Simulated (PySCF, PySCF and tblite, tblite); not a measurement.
# C₉H₁₃N: conformers and averaged spectra, part 3 of 3

PySCF and tblite. Atoms count from 0. The steps go on from the part before.

## 9. Shieldings, conformer 5: B3LYP/pcSseg-1 in cyclohexane

Job settings and geometry (Å):

```
{"job": {"xc": "B3LYP", "basis": "pcSseg-1", "solvent": "cyclohexane", "kind": "nmr", "pop": false}, "charge": 0, "multiplicity": 1}
N     -1.678728     3.144949     0.686665
C     -1.146755     2.184878     0.362478
C     -0.492263     0.969084    -0.038737
C      1.001446     1.234984    -0.219949
C      1.797272    -0.014829    -0.612728
C      1.275126    -1.307025     0.036967
C      0.405562    -1.038836     1.262308
C     -0.824992    -0.213763     0.911912
C     -1.749682    -0.801841    -0.169409
C     -1.265603     0.254722    -1.173100
H      1.145718     2.011827    -0.974853
H      1.380429     1.627655     0.727530
H      2.836728     0.152199    -0.325002
H      1.786336    -0.130608    -1.698032
H      2.118188    -1.936037     0.327715
H      0.692635    -1.874655    -0.689623
H      0.990175    -0.509439     2.018294
H      0.084296    -1.988496     1.697133
H     -1.342758     0.082077     1.827473
H     -2.804670    -0.702793     0.078082
H     -1.551261    -1.836774    -0.439080
H     -2.048826     0.853353    -1.635550
H     -0.613125    -0.133645    -1.950413
```

The log of the run:

```text
coarse grid: 18896 points
cycle   1  E = -405.2873229406  dE =  1.357e+00  |g| = 5.825e-01  |ddm| = 4.511e+00
cycle   2  E = -405.1568155818  dE =  1.305e-01  |g| = 9.803e-01  |ddm| = 1.428e+00
cycle   3  E = -405.3626569632  dE = -2.058e-01  |g| = 2.183e-01  |ddm| = 9.348e-01
cycle   4  E = -405.3725844726  dE = -9.928e-03  |g| = 6.747e-02  |ddm| = 2.110e-01
cycle   5  E = -405.3735705905  dE = -9.861e-04  |g| = 1.459e-02  |ddm| = 8.360e-02
cycle   6  E = -405.3736166027  dE = -4.601e-05  |g| = 3.938e-03  |ddm| = 1.984e-02
cycle   7  E = -405.3736200305  dE = -3.428e-06  |g| = 8.461e-04  |ddm| = 3.692e-03
final grid: 181704 points
cycle   8  E = -405.4613017007  dE = -9.063e-05  |g| = 8.135e-03  |ddm| = 5.226e-02
cycle   9  E = -405.4612889507  dE =  1.275e-05  |g| = 1.083e-02  |ddm| = 1.684e-02
cycle  10  E = -405.4613180492  dE = -2.910e-05  |g| = 1.797e-03  |ddm| = 1.115e-02
cycle  11  E = -405.4613185873  dE = -5.380e-07  |g| = 8.706e-04  |ddm| = 2.177e-03
cycle  12  E = -405.4613187411  dE = -1.538e-07  |g| = 1.437e-04  |ddm| = 7.261e-04
cycle  13  E = -405.4613187453  dE = -4.196e-09  |g| = 4.805e-05  |ddm| = 1.566e-04
cycle  14  E = -405.4613187458  dE = -4.976e-10  |g| = 9.644e-06  |ddm| = 4.304e-05
converged SCF energy = -405.4613187458

GIAO shielding tensors (ppm)
atom      isotropic    diamagn.    paramagn.     s11        s22        s33       span
  0 N      -21.696     344.197    -365.893   -170.925   -163.004    268.839    439.765
  1 C       49.198     259.280    -210.082    -75.221    -74.495    297.310    372.532
  2 C      152.414     251.393     -98.979    147.514    152.900    156.829      9.314
  3 C      152.284     242.135     -89.851    139.834    153.141    163.878     24.043
  4 C      161.764     245.135     -83.371    150.346    164.285    170.662     20.316
  5 C      164.004     247.372     -83.368    155.365    164.338    172.309     16.944
  6 C      154.166     245.539     -91.373    148.027    155.560    158.911     10.884
  7 C      142.502     246.863    -104.362    130.753    140.555    156.197     25.444
  8 C      160.527     250.479     -89.952    146.965    157.235    177.380     30.415
  9 C      154.384     247.366     -92.982    139.456    149.984    173.711     34.255
 10 H       30.117      29.038       1.079     25.085     29.343     35.923     10.839
 11 H       30.025      30.361      -0.336     25.422     29.070     35.582     10.159
 12 H       30.016      28.610       1.406     24.567     28.395     37.086     12.519
 13 H       29.962      29.958       0.004     25.943     27.883     36.060     10.117
 14 H       30.127      28.847       1.280     24.875     28.040     37.467     12.592
 15 H       30.065      31.711      -1.646     26.881     28.204     35.109      8.228
 16 H       30.012      30.711      -0.699     26.384     27.590     36.063      9.679
 17 H       30.359      29.497       0.862     25.416     28.110     37.552     12.136
 18 H       29.187      32.508      -3.321     25.086     28.736     33.738      8.651
 19 H       29.360      30.082      -0.723     26.137     26.693     35.249      9.112
 20 H       30.013      30.907      -0.894     25.998     28.486     35.556      9.558
 21 H       29.525      30.037      -0.512     26.293     26.935     35.348      9.055
 22 H       29.529      31.244      -1.715     26.410     28.560     33.618      7.208
```

It took 52 s on 1 thread of Arm Neoverse V1, shared host; peak memory 1.4 GiB.

In short: HOMO -8.08 eV, LUMO 0.65 eV; dipole 4.89 D.

## 10. Averages: properties at B3LYP/pcSseg-1 in cyclohexane

Job settings and geometry (Å):

```
{"job": {"study": "conf", "smiles": "N#C[C@@]12CCCC[C@@H]1CC2", "search": {"seed": 1282, "n_embed": 60, "ff_keep": 14, "window": 3.0, "nmax": 7, "temps": [180, 230, 298.15, 330, 400], "t_ref": 298.15, "order": 0.001}, "level": {"nmr": {"xc": "B3LYP", "basis": "pcSseg-1", "solvent": "cyclohexane"}}, "kind": "conf"}, "charge": 0, "multiplicity": 1}
N     -1.205155    -2.975218    -1.184295
C     -1.029758    -1.965631    -0.673920
C     -0.811929    -0.687643    -0.057448
C      0.014182    -0.844989     1.226708
C      1.510656    -0.751693     0.950431
C      1.833924     0.610727     0.346368
C      1.196022     0.730605    -1.034279
C     -0.290041     0.406739    -1.033439
C     -1.303953     1.384983    -0.417816
C     -2.077608     0.183776     0.141891
H     -0.260534    -0.052067     1.925787
H     -0.227802    -1.801559     1.696997
H      1.812486    -1.543118     0.260573
H      2.058866    -0.890253     1.884171
H      2.914023     0.737693     0.255762
H      1.461752     1.397492     1.006371
H      1.701156     0.034383    -1.708953
H      1.336771     1.738923    -1.431416
H     -0.599125     0.156795    -2.052572
H     -1.837255     2.028986    -1.113546
H     -0.864055     1.995963     0.367495
H     -2.894146    -0.124779    -0.508937
H     -2.443231     0.256868     1.164145
```

The log of the run:

```text
conformer  sym    E(xTB)   E(DFT)   G(298.15 K)  weight  dipole/D
    1     C1      0.000    0.000    0.000   0.9214    4.759
    2     C1      0.621    1.869    1.847   0.0408    4.836
    3     C1      1.060    2.201    2.053   0.0288    4.645
    4     C1      1.400    3.289    2.992   0.0059    4.707
    5     C1      1.976    3.367    3.376   0.0031    4.886

mean shielding (ppm) by class
class atoms           180 K      230 K   298.15 K      330 K      400 K
  0 N  0            -19.683    -19.699    -19.748    -19.781    -19.866
  1 C  1             50.733     50.696     50.614     50.568     50.459
  2 C  2            153.093    153.056    152.971    152.922    152.808
  3 C  3            142.933    143.032    143.288    143.447    143.841
  4 C  4            155.313    155.362    155.501    155.592     155.83
  5 C  5            156.296    156.311    156.372    156.418    156.553
  6 C  6            151.423    151.364    151.248    151.191    151.079
  7 C  7            140.773    140.775     140.78    140.784    140.798
  8 C  8            160.068    159.961    159.713    159.572    159.247
  9 C  9            147.028    147.121    147.335    147.458    147.746
 10 H  10            30.236     30.231     30.221     30.216     30.203
 11 H  11            29.507     29.519     29.547     29.563     29.602
 12 H  12            30.557     30.545     30.516       30.5     30.461
 13 H  13            30.169     30.172     30.178     30.181     30.187
 14 H  14            30.099      30.11     30.134     30.148     30.177
 15 H  15            30.472     30.464     30.446     30.436     30.409
 16 H  16            30.162     30.153     30.136     30.126     30.103
 17 H  17            30.262     30.269     30.285     30.294     30.316
 18 H  18            29.087     29.093     29.106     29.113     29.132
 19 H  19            29.929     29.916     29.886     29.868     29.824
 20 H  20            29.844     29.852     29.873     29.884     29.912
 21 H  21             29.41     29.412     29.415     29.417      29.42
 22 H  22            30.026     30.018     29.999     29.988     29.961
```

Wall time 4.7 min (1 thread of Arm Neoverse V1, shared host). This counts the runs that the step sums up.

The search (ETKDG, MMFF94s, GFN2-xTB) embedded 60 structures, kept 6 distinct ones after the force field and 5 after xTB; 5 were carried on (window 3.0 kcal/mol at the search's own energies). Energies: B3LYP/pcSseg-1 in cyclohexane with D3(BJ).

Conformer by conformer (298 K):

```csv
no.,group,mirror pair,ΔE xTB,ΔE DFT,ΔG,weight (%),μ (D),"A, B, C (GHz)"
1,C1,no,0.00,0.00,0.00,92.1,4.76,"1.82, 1.32, 1.05"
2,C1,no,0.62,1.87,1.85,4.1,4.84,"2.04, 1.24, 1.00"
3,C1,no,1.06,2.20,2.05,2.9,4.64,"1.66, 1.49, 1.07"
4,C1,no,1.40,3.29,2.99,0.6,4.71,"1.81, 1.40, 1.01"
5,C1,no,1.98,3.37,3.38,0.3,4.89,"2.17, 1.21, 1.02"
```

Energies in kcal/mol. ΔG holds xTB vibrations and rotation, symmetry numbers and mirror pairs.

Weights (%) by temperature:

```csv
no.,180 K,230 K,298 K,330 K,400 K
1,99.1,97.1,92.1,89.2,82.2
2,0.6,1.7,4.1,5.3,8.1
3,0.3,1.0,2.9,4.0,6.5
4,0.0,0.1,0.6,1.0,2.1
5,0.0,0.1,0.3,0.5,1.2
```

How the weights hang on the way they are made:

```csv
scheme,1,2,3,4,5,mean μ (D)
DFT free energy,92,4,3,1,0,4.76
"DFT energy, symmetry counted",93,4,2,0,0,4.76
DFT energy alone,93,4,2,0,0,4.76
"xTB energy, symmetry counted",61,21,10,6,2,4.76
xTB free energy,57,21,12,9,2,4.76
lowest conformer only,100,0,0,0,0,4.76
equal weights,20,20,20,20,20,4.77
conformers found from three starts alone,96,4,0,0,0,4.76
```

Shifts against references run at the same level (¹H TMS 31.82, ¹³C TMS 182.3 ppm of shielding), by class of atoms, at 298 K:

```csv
atoms,environment,no. 1,no. 2,no. 3,average
C1,nitrile carbon,131.5,134.4,131.6,131.6
C7,sp3 CH in a ring,41.5,40.7,42.8,41.5
C3,sp3 CH2 in a ring,39.4,36.9,31.3,39.0
C9,sp3 CH2 in a ring,35.3,28.8,33.3,34.9
C6,sp3 CH2 in a ring,30.8,36.4,30.7,31.0
C2,quaternary sp3 carbon α to a nitrile,29.2,32.2,29.1,29.3
C4,sp3 CH2 in a ring,27.0,26.9,21.9,26.8
C5,sp3 CH2 in a ring,26.0,27.7,22.4,25.9
C8,sp3 CH2 in a ring,22.1,28.0,27.1,22.6
H18,hydrogen on an sp3 CH in a ring,2.73,2.39,2.60,2.71
H21,hydrogen on an sp3 CH2 in a ring,2.41,2.16,2.51,2.41
H11,hydrogen on an sp3 CH2 in a ring,2.32,1.66,1.87,2.27
H20,hydrogen on an sp3 CH2 in a ring,1.98,1.40,1.75,1.95
H19,hydrogen on an sp3 CH2 in a ring,1.89,2.60,2.36,1.93
H22,hydrogen on an sp3 CH2 in a ring,1.79,2.34,1.93,1.82
H14,hydrogen on an sp3 CH2 in a ring,1.73,1.04,1.35,1.69
H16,hydrogen on an sp3 CH2 in a ring,1.65,2.26,1.81,1.68
H13,hydrogen on an sp3 CH2 in a ring,1.65,1.33,1.71,1.64
H10,hydrogen on an sp3 CH2 in a ring,1.58,1.85,1.75,1.60
H17,hydrogen on an sp3 CH2 in a ring,1.56,1.21,1.18,1.54
H15,hydrogen on an sp3 CH2 in a ring,1.34,1.69,1.72,1.37
H12,hydrogen on an sp3 CH2 in a ring,1.26,1.82,1.93,1.30
N0,nitrile nitrogen,-19.7 (σ),-18.8 (σ),-22.9 (σ),-19.7 (σ)
```

Effective distances for nuclear Overhauser effects, ⟨r⁻⁶⟩^(−1/6) over all pairs of two classes (Å): H10···H11 1.76; H14···H15 1.76; H16···H17 1.76; H12···H13 1.77; H19···H20 1.77; H21···H22 1.77; H16···H18 2.33; H10···H22 2.35.

## 11. What came out

The summary covers parts 1 to 3.

```
                                           quantity                                                                                value
                                         conformers                                  5; the first in weight is no. 1 (C1), 92 % at 298 K
                            root-mean-square dipole                                                                               4.76 D
averaged ¹³C shifts (B3LYP/pcSseg-1 in cyclohexane)                            131.6, 41.5, 39.0, 34.9, 31.0, 29.3, 26.8, 25.9, 22.6 ppm
 averaged ¹H shifts (B3LYP/pcSseg-1 in cyclohexane)  2.71, 2.41, 2.27, 1.95, 1.93, 1.82, 1.69, 1.68, 1.64, 1.60, 1.54, 1.37 ppm and more
```

What this shows: Conformer 1 leads with 92 % at 298 K, and its share goes from 99 % at 180 K to 82 % at 400 K.
